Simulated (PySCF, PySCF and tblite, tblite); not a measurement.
**C6H8N2O: a path driven as rotation about a bond, and NMR exchange**

Aim: the barrier and rate of rotation about a bond in C6H8N2O (`C=C/C=C(/N=C)C(N)=O`), and what it does to NMR lines.

Programs: PySCF 2.14.0 with density-fitted response routines of our own, and tblite 0.8.0. All values are computed, except where a source is named. Atoms count from 0 throughout.

### Step 1. The starting structure

17 atoms, charge 0, multiplicity 1; geometry from: force field or distance geometry start.

Bonds of the start (Å): C0–C1 1.33, C0–H10 1.09, C0–H9 1.09, C1–C2 1.44, C1–H11 1.10, C2–C3 1.34, C2–H12 1.10, C3–C6 1.53, C3–N4 1.37, C5–H13 1.11, C5–H14 1.11, C6–N7 1.37, C6–O8 1.23, N4–C5 1.29, N7–H15 1.00, N7–H16 1.01.

### Step 2. GFN2-xTB relaxation, start minimum

Job settings and geometry (Å):

```
{"job": {"xc": "GFN2-xTB", "basis": "xTB", "kind": "relax"}, "charge": 0, "multiplicity": 1}
C     -3.059800    -1.149700     0.171800
C     -1.742100    -1.065700     0.285700
C     -0.956100     0.034800    -0.217600
C      0.365000     0.253200    -0.178800
N      0.905100     1.371800    -0.765400
C      1.061900     2.363900     0.038800
C      1.336000    -0.732500     0.463100
N      2.637300    -0.532600     0.082000
O      1.049000    -1.621700     1.261900
H     -3.657600    -0.380400    -0.319000
H     -3.609200    -2.002000     0.573400
H     -1.225700    -1.884800     0.805200
H     -1.556500     0.802200    -0.723700
H      1.492700     3.310100    -0.336600
H      0.802000     2.341000     1.117000
H      2.823100     0.110500    -0.664700
H      3.327900    -1.206200     0.368100
```

Launch:

```
OMP_NUM_THREADS=1 python ens_run.py task.json out
```

The driver reads the study from task.json and runs its stages one after another.

Output:

```text
step      E/eV     max force
  0    -727.82434    2.829
  1    -727.92524    2.176
  2    -727.97387    0.756
  3    -727.98721    0.477
  4    -727.99907    0.362
  5    -728.00579    0.357
  6    -728.01268    0.264
  7    -728.01817    0.227
  8    -728.02309    0.218
  9    -728.02737    0.250
 10    -728.03129    0.201
 11    -728.03515    0.215
 12    -728.03902    0.208
 13    -728.04274    0.167
 14    -728.04598    0.162
 15    -728.04926    0.155
 16    -728.05274    0.159
 17    -728.05636    0.170
 18    -728.06042    0.186
 19    -728.06488    0.135
 20    -728.06927    0.130
 21    -728.07294    0.158
 22    -728.07640    0.156
 23    -728.08105    0.182
 24    -728.08709    0.212
 25    -728.09360    0.248
 26    -728.09961    0.230
 27    -728.10417    0.190
 28    -728.10960    0.279
 29    -728.11514    0.178
 30    -728.12294    0.125
 31    -728.12572    0.150
 32    -728.13063    0.172
 33    -728.13427    0.172
 34    -728.13715    0.133
 35    -728.14044    0.142
 36    -728.14374    0.179
 37    -728.14703    0.175
 38    -728.15127    0.161
 39    -728.15535    0.183
 40    -728.15881    0.186
 41    -728.16278    0.230
 42    -728.16597    0.208
 43    -728.16896    0.214
 44    -728.17137    0.151
 45    -728.17430    0.113
 46    -728.17658    0.129
 47    -728.17852    0.124
 48    -728.18009    0.096
 49    -728.18128    0.077
 50    -728.18216    0.082
 51    -728.18307    0.083
 52    -728.18429    0.098
 53    -728.18585    0.122
 54    -728.18737    0.118
 55    -728.18853    0.086
 56    -728.18938    0.074
 57    -728.19008    0.069
 58    -728.19068    0.064
 59    -728.19110    0.040
 60    -728.19136    0.039
 61    -728.19161    0.043
 62    -728.19192    0.043
 63    -728.19226    0.076
 64    -728.19254    0.044
 65    -728.19278    0.049
 66    -728.19305    0.038
 67    -728.19337    0.032
 68    -728.19364    0.032
 69    -728.19380    0.032
 70    -728.19388    0.022
 71    -728.19394    0.019
 72    -728.19400    0.018
 73    -728.19406    0.023
 74    -728.19412    0.021
 75    -728.19422    0.022
 76    -728.19434    0.027
 77    -728.19445    0.026
 78    -728.19452    0.017
 79    -728.19455    0.012
 80    -728.19456    0.012
 81    -728.19459    0.012
 82    -728.19461    0.013
 83    -728.19464    0.013
 84    -728.19468    0.019
 85    -728.19474    0.024
 86    -728.19483    0.025
 87    -728.19493    0.022
 88    -728.19500    0.016
 89    -728.19504    0.016
 90    -728.19507    0.014
 91    -728.19510    0.019
 92    -728.19514    0.020
 93    -728.19517    0.016
 94    -728.19520    0.014
 95    -728.19523    0.014
 96    -728.19528    0.018
 97    -728.19533    0.021
 98    -728.19537    0.018
 99    -728.19539    0.011
100    -728.19541    0.009
101    -728.19543    0.010
102    -728.19545    0.011
103    -728.19547    0.010
104    -728.19549    0.010
105    -728.19552    0.012
106    -728.19555    0.018
107    -728.19558    0.020
108    -728.19562    0.018
109    -728.19567    0.022
110    -728.19571    0.018
111    -728.19574    0.011
112    -728.19577    0.011
113    -728.19578    0.012
114    -728.19579    0.009
115    -728.19580    0.006
116    -728.19581    0.005
117    -728.19581    0.005
118    -728.19581    0.007
119    -728.19582    0.005
120    -728.19583    0.005
121    -728.19583    0.005
122    -728.19583    0.005
123    -728.19584    0.006
124    -728.19584    0.005
125    -728.19585    0.004
126    -728.19585    0.003
```

Relaxing gained 0.372 eV and moved the atoms by 0.38 Å on average (rms).

### Step 3. Relaxed scan, rotation

Job settings and geometry (Å):

```
{"job": {"xc": "GFN2-xTB", "basis": "xTB", "coordinate": [["t", [3, 6, 7, 15], 0.25], ["t", [3, 6, 7, 16], 0.25], ["t", [8, 6, 7, 15], 0.25], ["t", [8, 6, 7, 16], 0.25]], "kind": "drive"}, "charge": 0, "multiplicity": 1}
C     -2.985064    -1.057067     0.167034
C     -1.655372    -1.058735     0.262998
C     -0.864058     0.104882    -0.016386
C      0.483743     0.200634     0.072800
N      1.165885     1.325630    -0.349417
C      0.814621     2.503274    -0.080866
C      1.380590    -0.932452     0.464668
N      2.653536    -0.763515     0.044710
O      1.023255    -1.904490     1.097808
H     -3.531832    -0.176237    -0.132028
H     -3.571117    -1.930336     0.394095
H     -1.123346    -1.941717     0.583065
H     -1.402114     0.973954    -0.382986
H      1.389450     3.314901    -0.502589
H     -0.025734     2.765208     0.565243
H      2.903128     0.059576    -0.476812
H      3.337428    -1.471481     0.249822
```

Output:

```text
point  coordinate     E/eV
  0    -75.700     -728.14475
  1    -61.300     -728.00424
  2    -46.500     -727.81353
  3    -31.300     -727.62009
  4    -15.600     -727.47372
  5      0.400     -727.43694
  6     16.200     -727.50423
  7     31.700     -727.65389
  8     46.900     -727.84023
  9     61.700     -728.01598
 10     76.100     -728.14681
 11     90.200     -728.19372
```

The highest point is number 5, 16.3 kcal/mol above the first.

### Step 4. Nudged elastic band, leg 1

The job, as its differences from that of step 3:

```diff
@@ -1,2 +1,2 @@
-{"job": {"xc": "GFN2-xTB", "basis": "xTB", "coordinate": [["t", [3, 6, 7, 15], 0.25], ["t", [3, 6, 7, 16], 0.25], ["t", [8, 6, 7, 15], 0.25], ["t", [8, 6, 7, 16], 0.25]], "kind": "drive"}, "charge": 0, "multiplicity": 1}
+{"job": {"xc": "GFN2-xTB", "basis": "xTB", "kind": "neb"}, "charge": 0, "multiplicity": 1}
 C     -2.985064    -1.057067     0.167034
```

Output:

```text
image   E - E0 / eV
  0       0.0000
  1       0.1140
  2       0.4912
  3       0.7629
  4       0.4666
  5       0.0908
  6      -0.0000
```

The highest point is number 3, 17.6 kcal/mol above the first.

### Step 5. Saddle search, leg 1

Job settings and geometry (Å):

```
{"job": {"xc": "GFN2-xTB", "basis": "xTB", "kind": "saddle"}, "charge": 0, "multiplicity": 1}
C     -2.988267    -1.115601     0.090218
C     -1.656511    -1.068883     0.167099
C     -0.909619     0.112266    -0.144417
C      0.444033     0.254860    -0.102846
N      1.058006     1.366381    -0.626030
C      0.802483     2.553363    -0.319814
C      1.374873    -0.811686     0.321676
N      2.715799    -0.569504    -0.115035
O      1.063015    -1.777312     0.977223
H     -3.569143    -0.258552    -0.211651
H     -3.538627    -2.006819     0.335614
H     -1.097366    -1.934258     0.488589
H     -1.480723     0.956191    -0.518059
H      1.312010     3.340475    -0.856277
H      0.107572     2.853024     0.470091
H      3.329209    -0.520227     0.694608
H      3.033255    -1.373719    -0.650988
```

Output:

```text
step      E/eV     max force
  0    -727.43294   0.0178
  1    -727.43554   0.1570
  2    -727.43431   0.0450
  3    -727.43350   0.0085
  4    -727.43422   0.0160
  5    -727.43487   0.0201
  6    -727.43545   0.0121
  7    -727.43619   0.0290
  8    -727.43577   0.0071
  9    -727.43617   0.0112
 10    -727.43654   0.0123
 11    -727.43688   0.0085
 12    -727.43730   0.0184
 13    -727.43767   0.0214
 14    -727.43798   0.0221
 15    -727.43824   0.0228
 16    -727.43843   0.0137
 17    -727.43860   0.0351
 18    -727.43852   0.0054
 19    -727.43861   0.0115
 20    -727.43867   0.0135
 21    -727.43870   0.0082
 22    -727.43870   0.0024
lowest wavenumbers (cm-1): -478.6 34.9 97.3 108.1 145.7 174.0
```

Point group C1; 1 imaginary mode, 479i cm⁻¹, carried by H15, H16. Steps downhill from it reached both ends.

### Step 6. Saddle search, other pyramid

Job settings and geometry (Å):

```
{"job": {"xc": "GFN2-xTB", "basis": "xTB", "kind": "saddle"}, "charge": 0, "multiplicity": 1}
C     -3.018149    -1.082863     0.165469
C     -1.683082    -1.078463     0.158442
C     -0.923748     0.086503    -0.181290
C      0.432654     0.209006    -0.184431
N      1.041708     1.324184    -0.709208
C      0.829983     2.507214    -0.358768
C      1.374811    -0.856028     0.213484
N      2.738437    -0.458814     0.025016
O      1.064736    -1.929922     0.671668
H     -3.589192    -0.205003    -0.092657
H     -3.580434    -1.958578     0.438159
H     -1.130833    -1.964406     0.431208
H     -1.493185     0.949372    -0.512366
H      1.325490     3.298619    -0.901927
H      0.187248     2.798583     0.477005
H      2.887448    -0.242708    -0.957745
H      2.899255     0.412870     0.523948
```

Output:

```text
step      E/eV     max force
  0    -727.35602   0.7505
  1    -727.38659   0.4073
  2    -727.40203   0.2547
  3    -727.40928   0.2521
  4    -727.41037   0.4283
  5    -727.41290   0.0873
  6    -727.41528   0.0468
  7    -727.41674   0.1886
  8    -727.41613   0.0237
  9    -727.41715   0.0535
 10    -727.41655   0.0081
 11    -727.41715   0.0108
 12    -727.41765   0.0197
 13    -727.41808   0.0189
 14    -727.41853   0.0315
 15    -727.41880   0.0299
 16    -727.41892   0.0162
 17    -727.41893   0.0024
lowest wavenumbers (cm-1): -445.8 44.6 111.0 135.3 144.5 183.4
```

Point group C1; 1 imaginary mode, 446i cm⁻¹, carried by H16, H15. Steps downhill from it reached both ends.

### Step 7. Shieldings, start: PBE0/pcSseg-1

Job settings and geometry (Å):

```
{"job": {"kind": "nmr", "xc": "PBE0", "basis": "pcSseg-1", "pop": false}, "charge": 0, "multiplicity": 1}
C     -2.985064    -1.057067     0.167034
C     -1.655372    -1.058735     0.262998
C     -0.864058     0.104882    -0.016386
C      0.483743     0.200634     0.072800
N      1.165885     1.325630    -0.349417
C      0.814621     2.503274    -0.080866
C      1.380590    -0.932452     0.464668
N      2.653536    -0.763515     0.044710
O      1.023255    -1.904490     1.097808
H     -3.531832    -0.176237    -0.132028
H     -3.571117    -1.930336     0.394095
H     -1.123346    -1.941717     0.583065
H     -1.402114     0.973954    -0.382986
H      1.389450     3.314901    -0.502589
H     -0.025734     2.765208     0.565243
H      2.903128     0.059576    -0.476812
H      3.337428    -1.471481     0.249822
```

Output:

```text
coarse grid: 14688 points
cycle   1  E = -417.3901050777  dE =  1.580e+00  |g| = 8.688e-01  |ddm| = 3.909e+00
cycle   2  E = -416.7567817470  dE =  6.333e-01  |g| = 1.935e+00  |ddm| = 2.871e+00
cycle   3  E = -417.5337922772  dE = -7.770e-01  |g| = 2.483e-01  |ddm| = 2.298e+00
cycle   4  E = -417.5450533538  dE = -1.126e-02  |g| = 1.206e-01  |ddm| = 2.995e-01
cycle   5  E = -417.5476397230  dE = -2.586e-03  |g| = 4.414e-02  |ddm| = 9.810e-02
cycle   6  E = -417.5480512738  dE = -4.116e-04  |g| = 1.144e-02  |ddm| = 3.409e-02
cycle   7  E = -417.5480755056  dE = -2.423e-05  |g| = 5.148e-03  |ddm| = 1.303e-02
cycle   8  E = -417.5480816601  dE = -6.155e-06  |g| = 1.115e-03  |ddm| = 5.438e-03
final grid: 143416 points
cycle   9  E = -417.6083474595  dE = -3.377e-05  |g| = 1.256e-02  |ddm| = 5.087e-02
cycle  10  E = -417.6082665623  dE =  8.090e-05  |g| = 2.404e-02  |ddm| = 2.956e-02
cycle  11  E = -417.6083787245  dE = -1.122e-04  |g| = 2.887e-03  |ddm| = 2.124e-02
cycle  12  E = -417.6083805395  dE = -1.815e-06  |g| = 5.017e-04  |ddm| = 2.522e-03
cycle  13  E = -417.6083805911  dE = -5.161e-08  |g| = 2.224e-04  |ddm| = 6.543e-04
cycle  14  E = -417.6083806029  dE = -1.182e-08  |g| = 5.809e-05  |ddm| = 2.366e-04
cycle  15  E = -417.6083806036  dE = -6.820e-10  |g| = 1.797e-05  |ddm| = 4.991e-05
converged SCF energy = -417.6083806036

GIAO shielding tensors (ppm)
atom      isotropic    diamagn.    paramagn.     s11        s22        s33       span
  0 C       54.581     253.718    -199.137    -57.267     62.135    158.875    216.142
  1 C       43.587     253.379    -209.792    -72.099     30.763    172.098    244.197
  2 C       56.124     256.544    -200.421    -16.535     45.840    139.065    155.600
  3 C       39.982     258.377    -218.394    -46.299     42.992    123.254    169.552
  4 N     -126.477     332.619    -459.096   -432.850   -171.892    225.310    658.160
  5 C       36.711     255.589    -218.878    -46.152     24.473    131.811    177.963
  6 C       20.735     243.621    -222.887    -70.647     39.272     93.579    164.226
  7 N      148.577     322.981    -174.404     51.071    166.613    228.047    176.975
  8 O      -58.656     402.933    -461.590   -331.738   -180.388    336.157    667.895
  9 H       25.988      31.227      -5.239     22.490     25.702     29.774      7.284
 10 H       25.938      28.395      -2.458     23.310     25.164     29.340      6.030
 11 H       23.110      32.012      -8.902     18.689     21.097     29.543     10.854
 12 H       25.804      35.428      -9.624     23.767     24.042     29.603      5.836
 13 H       24.733      29.217      -4.484     22.796     24.671     26.732      3.936
 14 H       24.076      32.195      -8.119     21.796     24.031     26.401      4.604
 15 H       24.674      33.381      -8.707     17.740     25.910     30.371     12.631
 16 H       26.967      29.243      -2.276     23.017     23.672     34.212     11.195
```

It took 73 s on 1 thread of Intel Xeon at 2.50GHz, shared host; peak memory 0.91 GiB.

In short: HOMO -6.54 eV, LUMO -1.92 eV; dipole 3.57 D.

### Step 8. Shieldings, saddle of leg 1: PBE0/pcSseg-1

Job settings and geometry (Å):

```
{"job": {"kind": "nmr", "xc": "PBE0", "basis": "pcSseg-1", "pop": false}, "charge": 0, "multiplicity": 1}
C     -3.018149    -1.082863     0.165469
C     -1.683082    -1.078463     0.158442
C     -0.923748     0.086503    -0.181290
C      0.432654     0.209006    -0.184431
N      1.041708     1.324184    -0.709208
C      0.829983     2.507214    -0.358768
C      1.374811    -0.856028     0.213484
N      2.738437    -0.458814     0.025016
O      1.064736    -1.929922     0.671668
H     -3.589192    -0.205003    -0.092657
H     -3.580434    -1.958578     0.438159
H     -1.130833    -1.964406     0.431208
H     -1.493185     0.949372    -0.512366
H      1.325490     3.298619    -0.901927
H      0.187248     2.798583     0.477005
H      3.219506    -0.491381     0.920693
H      3.204050    -1.148023    -0.560496
```

Output:

```text
coarse grid: 14688 points
cycle   1  E = -417.3589050442  dE =  1.528e+00  |g| = 8.610e-01  |ddm| = 3.904e+00
cycle   2  E = -416.9420278330  dE =  4.169e-01  |g| = 1.698e+00  |ddm| = 2.421e+00
cycle   3  E = -417.5009667960  dE = -5.589e-01  |g| = 2.267e-01  |ddm| = 1.804e+00
cycle   4  E = -417.5107895565  dE = -9.823e-03  |g| = 9.539e-02  |ddm| = 3.013e-01
cycle   5  E = -417.5122944852  dE = -1.505e-03  |g| = 4.122e-02  |ddm| = 8.271e-02
cycle   6  E = -417.5126295408  dE = -3.351e-04  |g| = 1.194e-02  |ddm| = 3.292e-02
cycle   7  E = -417.5126612448  dE = -3.170e-05  |g| = 4.002e-03  |ddm| = 1.434e-02
cycle   8  E = -417.5126650206  dE = -3.776e-06  |g| = 1.163e-03  |ddm| = 4.451e-03
final grid: 143416 points
cycle   9  E = -417.5723456137  dE = -2.440e-05  |g| = 1.310e-02  |ddm| = 4.578e-02
cycle  10  E = -417.5722536926  dE =  9.192e-05  |g| = 2.561e-02  |ddm| = 3.078e-02
cycle  11  E = -417.5723791032  dE = -1.254e-04  |g| = 2.811e-03  |ddm| = 2.165e-02
cycle  12  E = -417.5723807297  dE = -1.626e-06  |g| = 5.746e-04  |ddm| = 2.223e-03
cycle  13  E = -417.5723807995  dE = -6.984e-08  |g| = 2.250e-04  |ddm| = 7.390e-04
cycle  14  E = -417.5723808114  dE = -1.186e-08  |g| = 7.717e-05  |ddm| = 2.626e-04
cycle  15  E = -417.5723808126  dE = -1.233e-09  |g| = 1.212e-05  |ddm| = 7.280e-05
cycle  16  E = -417.5723808127  dE = -3.297e-11  |g| = 5.017e-06  |ddm| = 1.752e-05
converged SCF energy = -417.5723808127

GIAO shielding tensors (ppm)
atom      isotropic    diamagn.    paramagn.     s11        s22        s33       span
  0 C       52.687     253.470    -200.783    -60.729     59.904    158.885    219.614
  1 C       43.599     253.864    -210.265    -71.501     29.702    172.596    244.097
  2 C       54.378     255.314    -200.936    -17.879     46.970    134.042    151.920
  3 C       36.915     258.250    -221.335    -46.417     39.928    117.234    163.652
  4 N     -156.618     329.317    -485.935   -503.489   -171.551    205.186    708.675
  5 C       39.003     255.790    -216.787    -43.511     31.701    128.820    172.331
  6 C       -0.659     243.721    -244.380    -96.000     14.684     79.340    175.340
  7 N      181.489     314.088    -132.599    141.803    160.832    241.831    100.027
  8 O     -275.132     404.664    -679.797   -729.194   -392.171    295.968   1025.162
  9 H       25.874      31.052      -5.179     22.272     25.673     29.677      7.404
 10 H       25.824      28.448      -2.624     23.144     25.124     29.203      6.059
 11 H       23.146      32.468      -9.322     19.168     21.540     28.731      9.563
 12 H       25.814      34.917      -9.103     23.482     24.070     29.889      6.407
 13 H       24.471      28.829      -4.358     22.833     24.562     26.018      3.185
 14 H       24.132      32.125      -7.993     21.609     24.488     26.298      4.689
 15 H       29.803      28.653       1.150     25.749     26.382     37.278     11.529
 16 H       29.425      28.237       1.187     25.581     25.858     36.835     11.254
```

Wall time 76 s (1 thread of Intel Xeon at 2.50GHz, shared host); peak memory 0.88 GiB.

This run: HOMO -6.31 eV, LUMO -2.17 eV; dipole 1.95 D.

### Step 9. Single-point energy: PBE0/pcSseg-1

Job settings and geometry (Å):

```
{"job": {"kind": "sp", "xc": "PBE0", "basis": "pcSseg-1", "pop": false}, "charge": 0, "multiplicity": 1}
C     -2.963452    -1.094750     0.072627
C     -1.632597    -1.049958     0.153104
C     -0.887597     0.136514    -0.148164
C      0.457914     0.290972    -0.053658
N      1.095554     1.425755    -0.514859
C      0.710241     2.598502    -0.277051
C      1.396539    -0.798389     0.355201
N      2.730695    -0.669805    -0.133200
O      1.076122    -1.726485     1.047082
H     -3.543433    -0.235690    -0.226122
H     -3.515601    -1.984780     0.317982
H     -1.071712    -1.913526     0.477318
H     -1.456660     0.971642    -0.545853
H      1.256232     3.414250    -0.727440
H     -0.132146     2.851395     0.370268
H      2.717077    -0.616400    -1.147850
H      3.125972     0.210319     0.186623
```

Output:

```text
coarse grid: 14688 points
cycle   1  E = -417.3545186926  dE =  1.528e+00  |g| = 8.733e-01  |ddm| = 3.897e+00
cycle   2  E = -416.8551810878  dE =  4.993e-01  |g| = 1.805e+00  |ddm| = 2.427e+00
cycle   3  E = -417.5035399057  dE = -6.484e-01  |g| = 2.148e-01  |ddm| = 1.882e+00
cycle   4  E = -417.5118705304  dE = -8.331e-03  |g| = 1.045e-01  |ddm| = 2.668e-01
cycle   5  E = -417.5137532202  dE = -1.883e-03  |g| = 4.219e-02  |ddm| = 9.164e-02
cycle   6  E = -417.5141194664  dE = -3.662e-04  |g| = 1.029e-02  |ddm| = 3.323e-02
cycle   7  E = -417.5141412804  dE = -2.181e-05  |g| = 4.088e-03  |ddm| = 1.235e-02
cycle   8  E = -417.5141449177  dE = -3.637e-06  |g| = 1.174e-03  |ddm| = 4.458e-03
final grid: 143416 points
cycle   9  E = -417.5745439679  dE = -3.298e-05  |g| = 1.264e-02  |ddm| = 4.927e-02
cycle  10  E = -417.5744662609  dE =  7.771e-05  |g| = 2.392e-02  |ddm| = 2.812e-02
cycle  11  E = -417.5745751808  dE = -1.089e-04  |g| = 2.940e-03  |ddm| = 1.956e-02
cycle  12  E = -417.5745769620  dE = -1.781e-06  |g| = 5.140e-04  |ddm| = 2.293e-03
cycle  13  E = -417.5745770132  dE = -5.114e-08  |g| = 2.240e-04  |ddm| = 6.930e-04
cycle  14  E = -417.5745770250  dE = -1.187e-08  |g| = 7.486e-05  |ddm| = 2.511e-04
cycle  15  E = -417.5745770262  dE = -1.195e-09  |g| = 1.172e-05  |ddm| = 6.557e-05
cycle  16  E = -417.5745770263  dE = -3.342e-11  |g| = 4.076e-06  |ddm| = 1.601e-05
converged SCF energy = -417.5745770263
```

Run time: 41 s. Hardware: 1 thread of Intel Xeon at 2.50GHz, shared host; peak memory 0.66 GiB.

In short: HOMO -6.72 eV, LUMO -2.28 eV; dipole 4.63 D.

[end of part 1 of 2]
